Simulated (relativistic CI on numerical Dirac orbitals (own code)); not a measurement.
**Cn⁹⁵⁺: one ion under different settings**

Aim: see what numerical and physical settings do to the SCF, the total energy and the lowest levels of Cn⁹⁵⁺.

The numbers are computed with relativistic CI on numerical Dirac orbitals (own code) version 3 (Dirac-Coulomb-Breit CI, KLI orbitals optimised for each configuration, model QED (radiative potential, 1s self-energy scaled to tabulated hydrogen-like ionisation energies), numerical settings as typed), except any that are marked as measured or tabulated.

## (1) The atom as given

| Item | Value |
| --- | --- |
| ion | Cn⁹⁵⁺ (Cn XCVI) |
| nuclear charge | 112 |
| electrons | 17 |
| isotope | A = 285 |

## (2) Usual settings

Settings, as recorded:

```ini
atom Cn  Z=112  charge=95  electrons=17
nucleus A=285  rms_radius_fm=6.0716
hamiltonian dirac-coulomb  breit=on  qed=on  c_scale=1
orbitals kli  potential=per-configuration
slater_scale 1
correlation none
mixing on
grid step=0.0125 r_max=2
scf mixing=0.4 start=green max_iterations=150 tolerance=2e-08 node_fill=0.05
configurations
  [Ne] 3s2 3p5
  [Ne] 3s2 3p4 3d
end
```

Started as:

```sh
$ python run_levels.py task.json out
```

task.json lists these runs, among others, and the program works through them in turn.

Main fields of the result record, rounded:

```text
{
  "status": "converged",
  "levels [i, E_cm, J2, conf, term, w_term, w_jj]": [
    [0, 0, 3, "3p5", "2P*", 1, 1],
    [1, 3258779.3, 3, "3p4 3d", "2D", 0.3422, 0.9998],
    [2, 3351658.5, 5, "3p4 3d", "4D", 0.3064, 0.9971],
    [3, 3356706.4, 7, "3p4 3d", "2F", 0.3822, 0.9999],
    [4, 3370839.9, 1, "3p4 3d", "4P", 0.5351, 0.999],
    [5, 3666973.2, 3, "3p4 3d", "2D", 0.6574, 0.9989],
    [6, 7556453.4, 7, "3p4 3d", "2F", 0.4956, 0.9998],
    [7, 7569502.5, 9, "3p4 3d", "4F", 0.6698, 1],
    [8, 7736864.9, 1, "3p4 3d", "2P", 0.6467, 0.9988],
    [9, 7993922.4, 5, "3p4 3d", "2D", 0.5604, 0.9999],
    [10, 8093098.1, 3, "3p4 3d", "2P", 0.4569, 0.9983],
    [11, 8156440.3, 5, "3p4 3d", "2D", 0.6551, 0.9965],
    [12, 23784488, 1, "3p5", "2P*", 1, 1],
    [13, 26840391, 1, "3p4 3d", "4D", 0.8001, 0.999],
    "... 16 more rows left out ..."
  ],
  "total_energy [Ha]": -34043.339253,
  "n_levels_all": 30,
  "overlap": 2.46236e-11,
  "scf_iterations": [8, 8],
  "orbital_energies [Ha]": {"1s": -7397.26, "2s": -1787.14, "2p1/2": -1755.83, "2p3/2": -1351.79, "3s": -700.609, "3p1/2": -688.158, "3p3/2": -578.192},
  "configurations [conf, odd, states, E_av_Ha, breit_Ha, qed_Ha]": [
    ["3p5", 1, 6, -34127.55876, 64.67, 55.68],
    ["3p4 3d", 0, 150, -34063.00661, 63.9, 55.45]
  ],
  "scf_steps of the first configuration [iteration, E_Ha, residual, outer_eigenvalue_Ha]": [
    [1, -34051.3938, 6.89, -695.2],
    [2, -34100.94338, 4.09, -645.8],
    [3, -34127.55809, 0.0748, -578.3],
    [4, -34127.55611, 0.0162, -578.4],
    [5, -34127.55876, 0.000226, -578.2],
    [6, -34127.55875, 3.27e-05, -578.2],
    [7, -34127.55876, 3.08e-07, -578.2],
    [8, -34127.55876, 1.56e-08, -578.2]
  ]
}
```

Run time: 0.06 s. Hardware: 1 thread of Neoverse-V2, shared host.

## (3) Tolerance 1e-05

The settings differ from step 2 so:

```diff
@@ -8,3 +8,3 @@
 grid step=0.0125 r_max=2
-scf mixing=0.4 start=green max_iterations=150 tolerance=2e-08 node_fill=0.05
+scf mixing=0.4 start=green max_iterations=150 tolerance=1e-05 node_fill=0.05
 configurations
```

Results of the run:

```text
{
  "status": "converged",
  "levels [i, E_cm, J2, conf, term, w_term]": [
    [0, 0, 3, "3p5", "2P*", 1],
    [1, 3258779.6, 3, "3p4 3d", "2D", 0.3422],
    [2, 3351658.8, 5, "3p4 3d", "4D", 0.3064],
    [3, 3356706.6, 7, "3p4 3d", "2F", 0.3822],
    [4, 3370840.2, 1, "3p4 3d", "4P", 0.5351],
    [5, 3666973.5, 3, "3p4 3d", "2D", 0.6574],
    [6, 7556453.7, 7, "3p4 3d", "2F", 0.4956],
    [7, 7569502.8, 9, "3p4 3d", "4F", 0.6698],
    "... 22 more rows left out ..."
  ],
  "total_energy [Ha]": -34043.339254,
  "n_levels_all": 30,
  "overlap": 2.46257e-11,
  "scf_iterations": [7, 7],
  "orbital_energies [Ha]": {"1s": -7397.26, "2s": -1787.14, "2p1/2": -1755.83, "2p3/2": -1351.79, "3s": -700.609, "3p1/2": -688.158, "3p3/2": -578.192},
  "configurations [conf, odd, states, E_av_Ha, breit_Ha, qed_Ha]": [
    ["3p5", 1, 6, -34127.55876, 64.67, 55.68],
    ["3p4 3d", 0, 150, -34063.00661, 63.9, 55.45]
  ],
  "scf_steps of the first configuration [iteration, E_Ha, residual, outer_eigenvalue_Ha]": [
    [1, -34051.3938, 6.89, -695.2],
    [2, -34100.94338, 4.09, -645.8],
    [3, -34127.55809, 0.0748, -578.3],
    [4, -34127.55611, 0.0162, -578.4],
    [5, -34127.55876, 0.000226, -578.2],
    [6, -34127.55875, 3.27e-05, -578.2],
    [7, -34127.55876, 3.08e-07, -578.2]
  ]
}
```

Wall time 0.059 s (1 thread of Neoverse-V2, shared host).

## (4) Speed-of-light factor 0.8, node fill 0.5, nuclear radius 5.4644

Settings, as recorded:

```ini
atom Cn  Z=112  charge=95  electrons=17
nucleus A=285  rms_radius_fm=5.4644
hamiltonian dirac-coulomb  breit=on  qed=on  c_scale=0.8
orbitals kli  potential=per-configuration
slater_scale 1
correlation none
mixing on
grid step=0.0125 r_max=2
scf mixing=0.4 start=green max_iterations=150 tolerance=2e-08 node_fill=0.5
configurations
  [Ne] 3s2 3p5
  [Ne] 3s2 3p4 3d
end
```

Results of the run:

```text
{
  "status": "converged",
  "levels [i, E_cm, J2, conf, term, w_term]": [
    [0, 0, 3, "3p5", "2P*", 1],
    [1, 3458853.8, 3, "3p4 3d", "2D", 0.344],
    [2, 3532682.8, 7, "3p4 3d", "2F", 0.3856],
    [3, 3542438.6, 5, "3p4 3d", "2F", 0.3002],
    [4, 3570079.5, 1, "3p4 3d", "4P", 0.5378],
    [5, 3876013.9, 3, "3p4 3d", "2D", 0.6599],
    [6, 10265102, 7, "3p4 3d", "2F", 0.5002],
    [7, 10271744, 9, "3p4 3d", "4F", 0.6675],
    "... 22 more rows left out ..."
  ],
  "total_energy [Ha]": -43003.415063,
  "n_levels_all": 30,
  "overlap": 3.53348e-10,
  "scf_iterations": [9, 8],
  "orbital_energies [Ha]": {"1s": -9557.74, "2s": -2477.4, "2p1/2": -2600.42, "2p3/2": -1359.08, "3s": -891.807, "3p1/2": -910.133, "3p3/2": -589.885},
  "configurations [conf, odd, states, E_av_Ha, breit_Ha, qed_Ha]": [
    ["3p5", 1, 6, -43232.70644, 154.8, 178.5],
    ["3p4 3d", 0, 150, -43090.426, 152.7, 177.7]
  ],
  "scf_steps of the first configuration [iteration, E_Ha, residual, outer_eigenvalue_Ha]": [
    [1, -43091.37434, 9.96, -723.1],
    [2, -43185.24041, 5.85, -666.4],
    [3, -43232.6974, 0.16, -590.1],
    [4, -43232.70103, 0.026, -590.2],
    [5, -43232.70617, 0.000634, -589.9],
    [6, -43232.70645, 6.2e-05, -589.9],
    [7, -43232.70644, 3.82e-06, -589.9],
    [8, -43232.70644, 4.01e-08, -589.9],
    [9, -43232.70644, 5.47e-09, -589.9]
  ]
}
```

Wall time 0.06 s (1 thread of Neoverse-V2, shared host).

A changed speed of light describes a fictitious ion. The QED potentials keep the true α.

## (5) Iteration limit 30, nuclear radius 7.8931

Settings, as recorded:

```ini
atom Cn  Z=112  charge=95  electrons=17
nucleus A=285  rms_radius_fm=7.8931
hamiltonian dirac-coulomb  breit=on  qed=on  c_scale=1
orbitals kli  potential=per-configuration
slater_scale 1
correlation none
mixing on
grid step=0.0125 r_max=2
scf mixing=0.4 start=green max_iterations=30 tolerance=2e-08 node_fill=0.05
configurations
  [Ne] 3s2 3p5
  [Ne] 3s2 3p4 3d
end
```

Results of the run:

```text
{
  "status": "converged",
  "levels [i, E_cm, J2, conf, term, w_term]": [
    [0, 0, 3, "3p5", "2P*", 1],
    [1, 3259362.8, 3, "3p4 3d", "2D", 0.3422],
    [2, 3352245.3, 5, "3p4 3d", "4D", 0.3064],
    [3, 3357291.3, 7, "3p4 3d", "2F", 0.3822],
    [4, 3371429.8, 1, "3p4 3d", "4P", 0.5351],
    [5, 3667573.1, 3, "3p4 3d", "2D", 0.6574],
    [6, 7557925.1, 7, "3p4 3d", "2F", 0.4956],
    [7, 7570979.7, 9, "3p4 3d", "4F", 0.6699],
    "... 22 more rows left out ..."
  ],
  "total_energy [Ha]": -33988.336832,
  "n_levels_all": 30,
  "overlap": 1.9249e-11,
  "scf_iterations": [8, 8],
  "orbital_energies [Ha]": {"1s": -7377.0, "2s": -1782.78, "2p1/2": -1755.06, "2p3/2": -1351.9, "3s": -699.422, "3p1/2": -687.912, "3p3/2": -578.224},
  "configurations [conf, odd, states, E_av_Ha, breit_Ha, qed_Ha]": [
    ["3p5", 1, 6, -34071.59791, 64.39, 54.9],
    ["3p4 3d", 0, 150, -34007.13142, 63.63, 54.68]
  ],
  "scf_steps of the first configuration [iteration, E_Ha, residual, outer_eigenvalue_Ha]": [
    [1, -33995.60989, 6.88, -695.2],
    [2, -34045.04314, 4.09, -645.8],
    [3, -34071.5972, 0.0746, -578.3],
    [4, -34071.59528, 0.0162, -578.4],
    [5, -34071.59792, 0.000225, -578.2],
    [6, -34071.59791, 3.26e-05, -578.2],
    [7, -34071.59791, 3.03e-07, -578.2],
    [8, -34071.59791, 1.56e-08, -578.2]
  ]
}
```

It took 0.057 s on 1 thread of Neoverse-V2, shared host.

The changed nuclear radius is not that of the isotope named.

## (6) Breit term off

Settings, as recorded:

```ini
atom Cn  Z=112  charge=95  electrons=17
nucleus A=285  rms_radius_fm=6.0716
hamiltonian dirac-coulomb  breit=off  qed=on  c_scale=1
orbitals kli  potential=per-configuration
slater_scale 1
correlation none
mixing on
grid step=0.0125 r_max=2
scf mixing=0.4 start=green max_iterations=150 tolerance=2e-08 node_fill=0.05
configurations
  [Ne] 3s2 3p5
  [Ne] 3s2 3p4 3d
end
```

Results of the run:

```text
{
  "status": "converged",
  "levels [i, E_cm, J2, conf, term, w_term]": [
    [0, 0, 3, "3p5", "2P*", 1],
    [1, 3280414.4, 3, "3p4 3d", "2D", 0.3409],
    [2, 3395656.1, 5, "3p4 3d", "4D", 0.3057],
    [3, 3397358, 1, "3p4 3d", "4P", 0.5354],
    [4, 3415228.6, 7, "3p4 3d", "2F", 0.3824],
    [5, 3687451.6, 3, "3p4 3d", "2D", 0.6589],
    [6, 7682272.7, 7, "3p4 3d", "2F", 0.4957],
    [7, 7705309.2, 9, "3p4 3d", "4F", 0.6697],
    "... 22 more rows left out ..."
  ],
  "total_energy [Ha]": -34108.35553,
  "n_levels_all": 30,
  "overlap": 2.46236e-11,
  "scf_iterations": [8, 8],
  "orbital_energies [Ha]": {"1s": -7397.26, "2s": -1787.14, "2p1/2": -1755.83, "2p3/2": -1351.79, "3s": -700.609, "3p1/2": -688.158, "3p3/2": -578.192},
  "configurations [conf, odd, states, E_av_Ha, breit_Ha, qed_Ha]": [
    ["3p5", 1, 6, -34127.55876, 0, 55.68],
    ["3p4 3d", 0, 150, -34063.00661, 0, 55.45]
  ],
  "scf_steps of the first configuration [iteration, E_Ha, residual, outer_eigenvalue_Ha]": [
    [1, -34051.3938, 6.89, -695.2],
    [2, -34100.94338, 4.09, -645.8],
    [3, -34127.55809, 0.0748, -578.3],
    [4, -34127.55611, 0.0162, -578.4],
    [5, -34127.55876, 0.000226, -578.2],
    [6, -34127.55875, 3.27e-05, -578.2],
    [7, -34127.55876, 3.08e-07, -578.2],
    [8, -34127.55876, 1.56e-08, -578.2]
  ]
}
```

It took 0.055 s on 1 thread of Neoverse-V2, shared host.

## (7) Grid step 0.15

Settings, as recorded:

```ini
atom Cn  Z=112  charge=95  electrons=17
nucleus A=285  rms_radius_fm=6.0716
hamiltonian dirac-coulomb  breit=on  qed=on  c_scale=1
orbitals kli  potential=per-configuration
slater_scale 1
correlation none
mixing on
grid step=0.15 r_max=2
scf mixing=0.4 start=green max_iterations=52 tolerance=2e-08 node_fill=0.05
configurations
  [Ne] 3s2 3p5
  [Ne] 3s2 3p4 3d
end
```

Results of the run:

```text
{
  "status": "converged",
  "warnings": ["orbitals of one symmetry overlap by 3.2e-05"],
  "levels [i, E_cm, J2, conf, term, w_term]": [
    [0, 0, 3, "3p5", "2P*", 1],
    [1, 3252799.1, 3, "3p4 3d", "2D", 0.3422],
    [2, 3345695.4, 5, "3p4 3d", "4D", 0.3064],
    [3, 3350726.2, 7, "3p4 3d", "2F", 0.3822],
    [4, 3364878, 1, "3p4 3d", "4P", 0.5351],
    [5, 3661060.4, 3, "3p4 3d", "2D", 0.6574],
    [6, 7555226.4, 7, "3p4 3d", "2F", 0.4956],
    [7, 7568277.2, 9, "3p4 3d", "4F", 0.6698],
    "... 22 more rows left out ..."
  ],
  "total_energy [Ha]": -34043.319001,
  "n_levels_all": 30,
  "overlap": 3.19072e-05,
  "scf_iterations": [9, 8],
  "orbital_energies [Ha]": {"1s": -7397.23, "2s": -1787.13, "2p1/2": -1755.84, "2p3/2": -1351.77, "3s": -700.594, "3p1/2": -688.148, "3p3/2": -578.183},
  "configurations [conf, odd, states, E_av_Ha, breit_Ha, qed_Ha]": [
    ["3p5", 1, 6, -34127.53127, 64.67, 55.67],
    ["3p4 3d", 0, 150, -34062.99313, 63.91, 55.44]
  ],
  "scf_steps of the first configuration [iteration, E_Ha, residual, outer_eigenvalue_Ha]": [
    [1, -34051.13697, 6.89, -695.2],
    [2, -34100.7221, 4.09, -645.8],
    [3, -34127.53298, 0.075, -578.3],
    [4, -34127.53368, 0.0104, -578.4],
    [5, -34127.53128, 0.000113, -578.2],
    [6, -34127.53126, 4.71e-05, -578.2],
    [7, -34127.53127, 5.24e-07, -578.2],
    [8, -34127.53127, 6.98e-08, -578.2],
    [9, -34127.53127, 9.09e-10, -578.2]
  ]
}
```

It took 0.019 s on 1 thread of Neoverse-V2, shared host.

A bad setting: its result is shown only for the comparison.

## (8) Comparison

| setting | total energy less usual (Ha) | largest shift of a level among the lowest eight of both runs, same label and place (cm⁻¹) | SCF iterations | time | lowest level | kind of change |
| --- | --- | --- | --- | --- | --- | --- |
| usual | 0 | 0 | 16 | 0.06 s | 3p5 2P°3/2 | - |
| tolerance 1e-05 | -5.76e-07 | 0.294 | 14 | 0.059 s | 3p5 2P°3/2 | numerical |
| speed-of-light factor 0.8, node fill 0.5, nuclear radius 5.4644 | -8.96e+03 | 2.71e+06 | 17 | 0.06 s | 3p5 2P°3/2 | unphysical constant |
| iteration limit 30, nuclear radius 7.8931 | 55 | 1480 | 16 | 0.057 s | 3p5 2P°3/2 | unphysical constant |
| Breit term off | -65 | 136000 | 16 | 0.055 s | 3p5 2P°3/2 | model term |
| grid step 0.15 | 0.0203 | 5980 | 17 | 0.019 s | 3p5 2P°3/2 | unsound |

## (9) Results

| quantity | value |
| --- | --- |
| lowest level, usual settings | 3p5 2P°3/2 |
| total energy | -34043.3393 Ha |
| first excitation | 404.04 eV |

What this shows: Among the runs whose levels can be followed, they move most under «speed-of-light factor 0.8, node fill 0.5, nuclear radius 5.4644» (unphysical constant), by up to 2.71e+06 cm⁻¹. No visible change in the result comes from «tolerance 1e-05». Under «grid step 0.15» the program warns: orbitals of one symmetry overlap by 3.2e-05. Only the listed configurations are in the model. The first configuration was taken from a lighter ion with as many electrons.
